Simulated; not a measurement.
# HfTi3Ni4: band edges up the ladder

Aim: the gap, band edges and levels at named points of HfTi3Ni4.

Method: DFT PBEsol, scalar-relativistic, plane waves, PAW.

That is the level of the relaxation; later steps name their own.

**1. The starting structure**

It takes space group Cm (No. 8, monoclinic). Conventional cell: a = 9.418 Å, b = 8.286 Å, c = 6.962 Å, α = 90.00°, β = 124.12°, γ = 90.00°. Hf (site symmetry m) has 7 Ni at 2.54 to 2.64 Å and 1 Hf at 2.91 Å and 3 Ti at 2.91 to 3.01 Å as nearest neighbours. Ti (site symmetry m) is surrounded by 7 Ni at 2.54 to 2.64 Å and 1 Hf at 2.91 Å and 3 Ti at 2.91 to 3.01 Å. Ti (site symmetry m) has 7 Ni at 2.54 to 2.64 Å and 3 Ti at 2.91 to 3.01 Å and 1 Hf at 2.91 Å as nearest neighbours. Around Ti (site symmetry 1) lie 7 Ni at 2.54 to 2.64 Å and 3 Ti at 2.91 to 3.01 Å and 1 Hf at 3.01 Å. Ni (site symmetry 1) is surrounded by 5 Ti at 2.54 to 2.64 Å and 2 Hf at 2.54 to 2.62 Å and 4 Ni at 2.64 to 2.91 Å. Only part of the 12 independent sites is listed.

Coordinates:

```xyz
16
Lattice="0.6503 4.1429 -4.6640 0.6503 -4.1429 -4.6640 -5.1686 0.0000 -4.6640" Properties=species:S:1:pos:R:3 pbc="T T T"
Hf   -0.8793    3.1072   -5.9774
Ti   -0.8793   -1.0357   -5.9774
Hf   -3.1385   -1.0357  -10.6414
Ti   -3.7888   -1.0357   -5.9774
Ti   -0.0791    1.0357   -8.0146
Ti   -0.7295    1.0357   -3.3506
Ti   -2.9886    1.0357   -8.0146
Ti   -2.9886   -3.1072   -8.0146
Ni    0.6514    1.0357   -5.4793
Ni    0.6514   -3.1072   -5.4793
Ni   -2.2581    1.0357   -5.4793
Ni   -1.6077    1.0357  -10.1433
Ni   -2.2602   -1.0357   -3.8487
Ni   -1.6099   -1.0357   -8.5128
Ni   -4.5194    3.1072   -8.5128
Ni   -4.5194   -1.0357   -8.5128
```

**2. A first look at the start**

Input file input.yaml:

```yaml
crystal:
  lattice:
    - [0.65033874, 4.1429193, -4.66401524]
    - [0.65033874, -4.1429193, -4.66401524]
    - [-5.16863569, 0.0, -4.66401524]
  atoms:
    - { symbol: Hf, position: [0.868625, 0.118625, 0.29435] }
    - { symbol: Ti, position: [0.368625, 0.618625, 0.29435] }
    - { symbol: Hf, position: [0.618625, 0.868625, 0.79435] }
    - { symbol: Ti, position: [0.118625, 0.368625, 0.79435] }
    - { symbol: Ti, position: [0.881375, 0.631375, 0.20565] }
    - { symbol: Ti, position: [0.381375, 0.131375, 0.20565] }
    - { symbol: Ti, position: [0.631375, 0.381375, 0.70565] }
    - { symbol: Ti, position: [0.131375, 0.881375, 0.70565] }
    - { symbol: Ni, position: [0.702725, 0.452725, 0.01935] }
    - { symbol: Ni, position: [0.202725, 0.952725, 0.01935] }
    - { symbol: Ni, position: [0.452725, 0.202725, 0.51935] }
    - { symbol: Ni, position: [0.952725, 0.702725, 0.51935] }
    - { symbol: Ni, position: [0.047275, 0.297275, 0.48065] }
    - { symbol: Ni, position: [0.547275, 0.797275, 0.48065] }
    - { symbol: Ni, position: [0.797275, 0.047275, 0.98065] }
    - { symbol: Ni, position: [0.297275, 0.547275, 0.98065] }
basis:
  ecutwfc: 420
kpoints:
  mp_grid: { grid: [4, 4, 4] }
hamiltonian:
  xc: pbesol
scf:
  occupations: { method: gaussian, width: 0.1 }
output:
  forces: true
  stress: true
  eigenvalues: true
```

Command:

```console
dft run input.yaml --threads 4 --pin off --max-ram 10240MiB --backend cpu --events-out ev --progress --plain --runs-dir out
```

The log of the run (excerpt; [...] marks lines left out):

```text
[...]
SCF converged after 9 iterations
Free energy (F): -92485.631389 eV
[...]
E sigma→0 (E₀):  -92485.601211 eV
Entropy (-TS):   -0.060356 eV (-3.772 meV/atom)
Fermi energy:    17.219555 eV
[...]
--- Forces (eV/Å), atoms counted from 1 ---
  atom   1  Hf     0.73460125     0.00000000    -0.35943249
  atom   2  Ti    -0.28029076     0.00000000     0.09688065
  atom   3  Hf    -0.29053859     0.00000000    -0.29724622
  atom   4  Ti     0.44648596     0.00000000     0.03828591
  atom   5  Ti     0.02013172    -0.12706200    -0.18597227
  atom   6  Ti     0.02013172     0.12706200    -0.18597227
  atom   7  Ti     0.02791628    -0.19451336    -0.18495325
  atom   8  Ti     0.02791628     0.19451336    -0.18495325
[...]
--- Stress (GPa, compression-positive) ---
       -0.504364       0.000000      -1.052750
        0.000000      -4.455094       0.000000
       -1.052750       0.000000      -2.875074
  P = ⅓ Tr σ = -2.6115 GPa (-26.115 kbar)
--- Band table (eV; the first three rows and the last of 24) ---
[...]
```

Run time: 25 s. Hardware: 4 threads of Arm Neoverse V2, shared host; peak memory 1.5 GiB.

Read-out: pressure -2.6 GPa, largest force 0.82 eV/Å, gap on this mesh none (metal). With stress or forces this large, a rough relaxation on a coarse mesh goes ahead of the careful one.

**3. A loose first relaxation**

input.yaml, as its differences from that of step 2:

```diff
@@ -34 +34,6 @@
   eigenvalues: true
+relax:
+  adjacent_minimum: "off"
+  f_tol: 0.05
+  max_steps: 80
+  cell: { stress_tol: 0.5 }
```

Command:

```console
dft run input.yaml --threads 4 --pin off --max-ram 10240MiB --backend cpu --events-out ev --progress --plain --runs-dir out
```

The log of the run:

```text
Warning: RAYON_NUM_THREADS=4 ignored (pool sized by the plan → 4); use --threads N
Engine: dft, aarch64-unknown-linux-gnu
Pseudopotentials: kind: paw
Pseudopotential: Hf, paw, valence charge 26, recommended cutoff 420 eV (normal), Hf.paw
Pseudopotential: Ti, paw, valence charge 12, recommended cutoff 420 eV (normal), Ti.paw
Pseudopotential: Ni, paw, valence charge 18, recommended cutoff 420 eV (normal), Ni.paw
Functional definition: PBEsol
  exchange = pbesol_x
  correlation = pbesol_c
Crystal: 16 atoms, lattice volume = 224.876 Å³
Basis set: ecut = 420 eV, 4395 PW (Γ), exchange–correlation on 90×90×96 points (8 copies of the dense FFT grid, shifted against one another)
Bands: 161, of which v1, the nominal top of the filled ones, is band 134 counted from 1 (133 counted from 0)
Symmetry: 2 space group operations
Space group: Cm (ITA 8), of the structure as read, at distance tolerance 6.1e-5 Å
k-points: 24 of 64 (time reversal used)
Non-local potential: Hf, projectors of the file, l = 0: 3, l = 1: 2, l = 2: 2, l = 3: 3
Non-local potential: Ti, projectors of the file, l = 0: 3, l = 1: 2, l = 2: 3, l = 3: 1
Non-local potential: Ni, projectors of the file, l = 0: 3, l = 1: 2, l = 2: 3, l = 3: 1
PAW form: soft (Blöchl's): semilocal exchange-correlation on the pseudo side does not see the compensation charge
PAW frozen core: Hf, regenerated for the run's functional, and the local potential with it (the file was generated under x = pbe(κ = 0.804, μ = 0.2195149727645171), c = pbe(β = 0.06672455060314922))
PAW frozen core: Ti, regenerated for the run's functional, and the local potential with it (the file was generated under x = pbe(κ = 0.804, μ = 0.2195149727645171), c = pbe(β = 0.06672455060314922))
PAW frozen core: Ni, regenerated for the run's functional, and the local potential with it (the file was generated under x = pbe(κ = 0.804, μ = 0.2195149727645171), c = pbe(β = 0.06672455060314922))
PAW one-centre angular grid: Hf, 590 points (default); XC on 64 Gauss nodes
PAW one-centre angular grid: Ti, 590 points (default); XC on 64 Gauss nodes
PAW one-centre angular grid: Ni, 590 points (default); XC on 64 Gauss nodes
Initial density: superposition of atomic densities (neutral atoms: chi_scale 0, normalization atom), corrected by the library's trained network
Initial wavefunctions: pseudopotential atomic-orbital guess
Functional: x = pbesol(κ = 0.804, μ = 0.12345679012345678), c = pbesol(β = 0.046)
SCF iter   1: F=—  HF=-92485.736081 eV  |F-HF|=—  |Δ(HF+E_count)|=         —  Δρ=2.09e-2  dr2=6.23e-1  ethr=1.77e-3  ⟨swp⟩=4.7  Hψ=11469  notcnv=0
preconditioner: auto → Kerker (q_TF=auto, 2.809 Å⁻¹)  [metal: Δε(μ)=0.008 eV  Ē_g=12.986 eV  σ=0.100 eV  W_gap=0.04  n_scr=76 (ndim 8)  ℏωp=34.0 eV  f_vac=0.000  D(μ)=10.87/eV (n_scr^D=96)]
SCF iter   2: F=—  HF=-92485.641066 eV  |F-HF|=—  |Δ(HF+E_count)|=   9.50e-2  Δρ=4.65e-3  dr2=5.01e-2  ethr=2.33e-4  ⟨swp⟩=2.0  Hψ=5571  notcnv=0  defer=374
SCF iter   3: F=—  HF=-92485.633132 eV  |F-HF|=—  |Δ(HF+E_count)|=   7.93e-3  Δρ=1.75e-3  dr2=8.46e-3  ethr=1.87e-5  ⟨swp⟩=2.1  Hψ=5497  notcnv=0  defer=374
SCF iter   4: F=—  HF=-92485.631910 eV  |F-HF|=—  |Δ(HF+E_count)|=   1.22e-3  Δρ=4.67e-4  dr2=7.29e-4  ethr=3.16e-6  ⟨swp⟩=2.0  Hψ=6302  notcnv=0  defer=374
SCF iter   5: F=—  HF=-92485.631774 eV  |F-HF|=—  |Δ(HF+E_count)|=   1.36e-4  Δρ=3.43e-4  dr2=3.25e-4  ethr=2.72e-7  ⟨swp⟩=2.4  Hψ=6348  notcnv=0  defer=374
SCF iter   6: F=—  HF=-92485.631668 eV  |F-HF|=—  |Δ(HF+E_count)|=   1.06e-4  Δρ=9.12e-5  dr2=2.68e-5  ethr=1.21e-7  ⟨swp⟩=2.0  Hψ=5932  notcnv=0  defer=374
SCF iter   7: F=—  HF=-92485.631389 eV  |F-HF|=—  |Δ(HF+E_count)|=   2.79e-4  Δρ=4.82e-5  dr2=3.99e-6  ethr=1.00e-8  ⟨swp⟩=2.0  Hψ=5280  notcnv=0  defer=374
SCF iter   8: F=—  HF=-92485.631389 eV  |F-HF|=—  |Δ(HF+E_count)|=   9.34e-8  Δρ=1.84e-5  dr2=6.35e-7  ethr=1.49e-9  ⟨swp⟩=2.0  Hψ=4953  notcnv=0  defer=374
SCF iter   9: F=-92485.631389 eV  HF=-92485.631389 eV  |F-HF|=2.56e-8  |Δ(HF+E_count)|=   7.12e-8  Δρ=5.19e-6  dr2=4.60e-8  ethr=3.73e-11  ⟨swp⟩=9.2  Hψ=18814  notcnv=0
SCF 1 converged in 9 iterations: F = -92485.631389 eV  dr2 = 4.60e-8
relax step   1: F+E_penalty+E_count = -92485.63138900 eV  Δ(F+E_penalty+E_count) = +0.000e0 eV  max|allowed force component| = 7.346e-1 eV/Å  Δτ_max = 0.0000 Å  P = -2.612 GPa  Ω = 224.876 Å³  (9 SCF iters, dr2 threshold 1.00e-7 eV, accepted)
[... from here on, the SCF cycles and remarks between the steps are left out ...]
relax step   2: F+E_penalty+E_count = -92485.85523816 eV  Δ(F+E_penalty+E_count) = -2.238e-1 eV  max|allowed force component| = 2.693e-1 eV/Å  Δτ_max = 0.0488 Å  P = -0.225 GPa  Ω = 221.824 Å³  energy of the carried Pulay correction = +7.878e-4 eV  (8 SCF iters, dr2 threshold 1.60e-6 eV, accepted)
relax step   3: F+E_penalty+E_count = -92485.94770562 eV  Δ(F+E_penalty+E_count) = -9.247e-2 eV  max|allowed force component| = 3.047e-1 eV/Å  Δτ_max = 0.0873 Å  P = +0.722 GPa  Ω = 221.869 Å³  energy of the carried Pulay correction = +7.762e-4 eV  (8 SCF iters, dr2 threshold 1.60e-6 eV, accepted)
relax step   4: F+E_penalty+E_count = -92485.97065680 eV  Δ(F+E_penalty+E_count) = -2.295e-2 eV  max|allowed force component| = 1.750e-1 eV/Å  Δτ_max = 0.0870 Å  P = -0.487 GPa  Ω = 223.175 Å³  energy of the carried Pulay correction = +4.378e-4 eV  (7 SCF iters, dr2 threshold 1.60e-6 eV, accepted)
relax step   5: F+E_penalty+E_count = -92485.98684084 eV  Δ(F+E_penalty+E_count) = -1.618e-2 eV  max|allowed force component| = 7.077e-2 eV/Å  Δτ_max = 0.0368 Å  P = +0.222 GPa  Ω = 222.578 Å³  energy of the carried Pulay correction = +5.921e-4 eV  (7 SCF iters, dr2 threshold 1.60e-6 eV, accepted)
relax step   6: F+E_penalty+E_count = -92485.98920765 eV  Δ(F+E_penalty+E_count) = -2.367e-3 eV  max|allowed force component| = 1.649e-2 eV/Å  Δτ_max = 0.0192 Å  P = +0.011 GPa  Ω = 222.748 Å³  energy of the carried Pulay correction = +5.481e-4 eV  (6 SCF iters, dr2 threshold 3.13e-7 eV, accepted)
relax step   7: F+E_penalty+E_count = -92485.99149930 eV  Δ(F+E_penalty+E_count) = -2.292e-3 eV  max|allowed force component| = 1.640e-2 eV/Å  Δτ_max = 0.0000 Å  P = +0.065 GPa  Ω = 222.748 Å³  stress off target by 1.89e-1 GPa  SCF on the basis re-selected at this cell (its energy is not comparable with the rows above)  (6 SCF iters)
basis re-selected at this cell: Δ(F+E_penalty+E_count) = -2.292e-3 eV, ΔP = +0.055 GPa vs the last step (what re-selecting the basis moved, of the pressure what is left beyond the Pulay correction that the steps carried, after the strain that the cell walked since its last selection, with what the two solves' SCF thresholds leave and, on support functions, any second-order correction that the steps lacked; it is no measure of the basis error at this ecutwfc). This SCF's stress stands 1.89e-1 GPa from its target on what of the cell is left free (relax.cell.stress_tol is 5.00e-1 GPa) and its largest allowed force component is 1.64e-2 eV/Å (relax.f_tol is 5.00e-2 eV/Å): within both
SCF converged after 6 iterations
Free energy (F): -92485.991499 eV
Harris-Foulkes:  -92485.991499 eV  (|F-HF|=8.11e-9)
Internal energy: -92485.938826 eV  (E = F + TS)
E sigma→0 (E₀):  -92485.965162 eV
Entropy (-TS):   -0.052674 eV (-3.292 meV/atom)
Fermi energy:    17.400919 eV
--- Per-component energies (eV) ---
  E_band       = -3147.430590
  E_kinetic    = 4765.019631
  E_local      = -46277.270599  (includes V_loc(G=0)·N_el)
  E_nonlocal   = 2638.710909
  E_hartree    = 20110.807232
  E_xc         = -1864.606001
  E_vxc        = -2152.865822  (∫ρ·V_xc dr)
  E_paw        = -32490.811064  (= ΣΔE_a)
  E_vpaw       = -2342.625454  (= ΣTr[D̂ρ^β])
  E_aug_tail   = 0.004537  (compensation charges beyond the density's cutoff)
  E_ewald      = -39372.710269
  E_core_change = 4.916800  (= ΣΔE_core)
  E_smearing   = -0.052674  (= −TS)
  E_closure    = 0.000000  (closes the sum)
  Σ components = -92485.991499   (vs F -92485.991499, Δ=0.00e0)
--- Forces (eV/Å), atoms counted from 1 ---
  atom   1  Hf     0.00709540    -0.00000000     0.00110546
  atom   2  Ti     0.00319338    -0.00000000    -0.00692160
  atom   3  Hf    -0.01100197    -0.00000000     0.00280516
  atom   4  Ti     0.00096010    -0.00000000    -0.01090591
  atom   5  Ti    -0.00621259     0.00279136    -0.00218737
  atom   6  Ti    -0.00621259    -0.00279136    -0.00218737
  atom   7  Ti    -0.00288812    -0.00808219    -0.00197700
  atom   8  Ti    -0.00288812     0.00808219    -0.00197700
  atom   9  Ni     0.00800378    -0.00157308     0.00034293
  atom  10  Ni     0.00800378     0.00157308     0.00034293
  atom  11  Ni     0.00158750    -0.00250167    -0.00658501
  atom  12  Ni     0.00158750     0.00250167    -0.00658501
  atom  13  Ni    -0.01166487     0.00000000     0.00685981
  atom  14  Ni    -0.00408206     0.00000000     0.00792448
  atom  15  Ni     0.01071133     0.00000000     0.01640492
  atom  16  Ni     0.00380630     0.00000000     0.00354054
  max |Σ_I F_I| component: 1.25e-6 eV/Å
--- Stress (GPa, compression-positive) ---
        0.160947       0.000000      -0.064740
        0.000000      -0.001142       0.000000
       -0.064741       0.000000       0.036443
  P = ⅓ Tr σ = 0.0654 GPa (0.654 kbar)
--- Band table (eV; the first three rows and the last of 24) ---
  k-point 0: bands = ["-85.9205", "-85.8994", "-85.8824", "-85.8822", "-85.8787", "-85.8783", "-85.8354", "-85.8257", "-46.5263", "-46.5013", "-46.5001", "-46.4915", "-46.4792", "-46.4607", "-46.4560", "-46.4371", "-46.4222", "-46.4192", "-46.4175", "-46.4089", "-46.3984", "-46.3902", "-46.3848", "-46.3814", "-46.3803", "-46.3710", "-46.3678", "-46.3671", "-46.3635", "-46.3569", "-46.3090", "-46.2995", "-44.1857", "-44.1581", "-39.3611", "-39.3450", "-39.3336", "-39.3250", "-39.3030", "-39.2811", "-15.8912", "-15.8210", "-15.7774", "-15.7689", "-15.7563", "-15.7507", "-15.7440", "-15.7220", "-15.7191", "-15.7088", "-15.7002", "-15.6725", "-15.6218", "-15.6089", "-15.6058", "-15.5925", "-15.5767", "-15.5648", "-13.1188", "-12.9336", "-12.9034", "-12.8986", "-12.8569", "-12.7825", "5.8242", "5.8366", "5.8381", "5.8558", "5.8601", "5.8616", "5.8658", "5.8665", "5.8698", "5.8718", "5.8758", "5.8849", "5.8864", "5.8905", "9.4829", "13.0298", "13.1145", "13.1664", "13.1850", "13.1996", "13.2114", "13.4215", "13.5375", "13.6245", "13.7099", "13.7176", "13.7745", "13.7853", "13.8188", "14.1294", "14.1363", "14.2134", "14.3654", "14.4441", "14.6529", "14.6654", "14.6907", "14.7266", "14.7497", "14.8466", "14.8496", "14.8585", "14.8624", "14.9528", "15.1836", "15.1942", "15.2279", "15.2704", "15.2845", "15.3032", "15.3935", "15.3977", "15.4509", "15.6004", "15.6226", "15.6240", "15.6325", "15.6658", "15.7319", "15.7944", "15.9899", "16.0845", "16.1573", "16.2406", "16.2413", "16.2636", "16.3140", "16.7182", "17.0206", "17.2555", "17.6908", "17.8987", "18.0281", "18.0854", "18.1460", "18.1501", "18.2070", "18.2344", "18.5828", "18.6908", "18.7480", "18.7863", "18.8839", "18.9362", "19.0922", "19.1100", "19.1877", "19.1878", "19.4600", "19.4996", "19.7635", "19.8290", "19.8297", "20.0313", "20.0973", "20.1681", "20.3443"]
[... 3 lines left out ...]
--- Relaxed structure (6 steps of the walk, 6 accepted, 1 SCFs on fresh bases) ---
  F+E_penalty+E_count = -92485.99149930 eV   max|allowed force component| = 1.640e-2 eV/Å   (the final SCF, on the basis selected at the relaxed cell)
  cell:  # Å, volume = 222.7485 Å³
    - [0.8748915187870177, 3.999204972862826, -4.717020260612484]
    - [0.8748915187870177, -3.999204972862826, -4.717020260612484]
    - [-5.0775778749561535, 0.0, -4.455475246572174]
  atoms:
    - { symbol: Hf, position: [0.8708854445541186, 0.12088544455411865, 0.3045494982643876] }
    - { symbol: Ti, position: [0.35731207610112714, 0.6073120761011271, 0.3113656462128729] }
    - { symbol: Hf, position: [0.6132711797020494, 0.8632711797020494, 0.8121408354280775] }
    - { symbol: Ti, position: [0.114943409361278, 0.364943409361278, 0.8024316064318695] }
    - { symbol: Ti, position: [0.8817405316260771, 0.6483472906004917, 0.19091810015680669] }
    - { symbol: Ti, position: [0.3983472906004918, 0.13174053162607718, 0.1909181001568067] }
    - { symbol: Ti, position: [0.6304872915834444, 0.39782130986751907, 0.6914930367313674] }
    - { symbol: Ti, position: [0.14782130986751896, 0.8804872915834445, 0.6914930367313674] }
    - { symbol: Ni, position: [0.6880279599526763, 0.4421044119135803, 0.034281080799017066] }
    - { symbol: Ni, position: [0.1921044119135803, 0.9380279599526763, 0.034281080799017094] }
    - { symbol: Ni, position: [0.4374821136914817, 0.1953418580300068, 0.53320524533025] }
    - { symbol: Ni, position: [0.945341858030007, 0.6874821136914819, 0.5332052453302503] }
    - { symbol: Ni, position: [0.05695654053516086, 0.30695654053516086, 0.4723239135895403] }
    - { symbol: Ni, position: [0.5550844604921648, 0.8050844604921648, 0.461889204639676] }
    - { symbol: Ni, position: [0.8197565093169905, 0.06975650931699051, 0.950047595718053] }
    - { symbol: Ni, position: [0.2904376126718329, 0.5404376126718329, 0.9854567736806394] }
```

Run time: 3.6 min. Hardware: 4 threads of Arm Neoverse V2, shared host; peak memory 1.5 GiB.

Relaxation path:

| step | E - E(step 1) (eV/cell) | largest force component (eV/Å) | pressure (GPa) | volume (Å³) |
| --- | --- | --- | --- | --- |
| 1 | 0.0000 | 0.7346 | -2.61 | 224.88 |
| 2 | -0.2238 | 0.2693 | -0.23 | 221.82 |
| 3 | -0.3163 | 0.3047 | 0.72 | 221.87 |
| 4 | -0.3393 | 0.1750 | -0.49 | 223.17 |
| 5 | -0.3555 | 0.0708 | 0.22 | 222.58 |
| 6 | -0.3578 | 0.0165 | 0.01 | 222.75 |
| 7 | -0.3601 | 0.0164 | 0.07 | 222.75 |

Step 1 is the start. Step 7 repeats the geometry before it on a plane-wave basis chosen anew for that cell, so its energy need not be comparable with the rows above.

Lengths and angles in the start's conventional setting:

|  | before | after | change |
| --- | --- | --- | --- |
| a (Å) | 9.418 | 9.595 | +1.9 % |
| b (Å) | 8.286 | 7.998 | -3.5 % |
| c (Å) | 6.962 | 6.755 | -3.0 % |
| β (°) | 124.12 | 120.76 | -2.7 % |
| volume (Å³/atom) | 14.05 | 13.92 | -0.9 % |
| shortest distance (Å) | 2.537 | 2.475 | -2.4 % |
| space group (0.01 Å) | Cm | Cm | same |

Forces and stress were held to the start's 2 operations: a distortion of lower symmetry was not tested.

(Continued in part 2 of 3.)
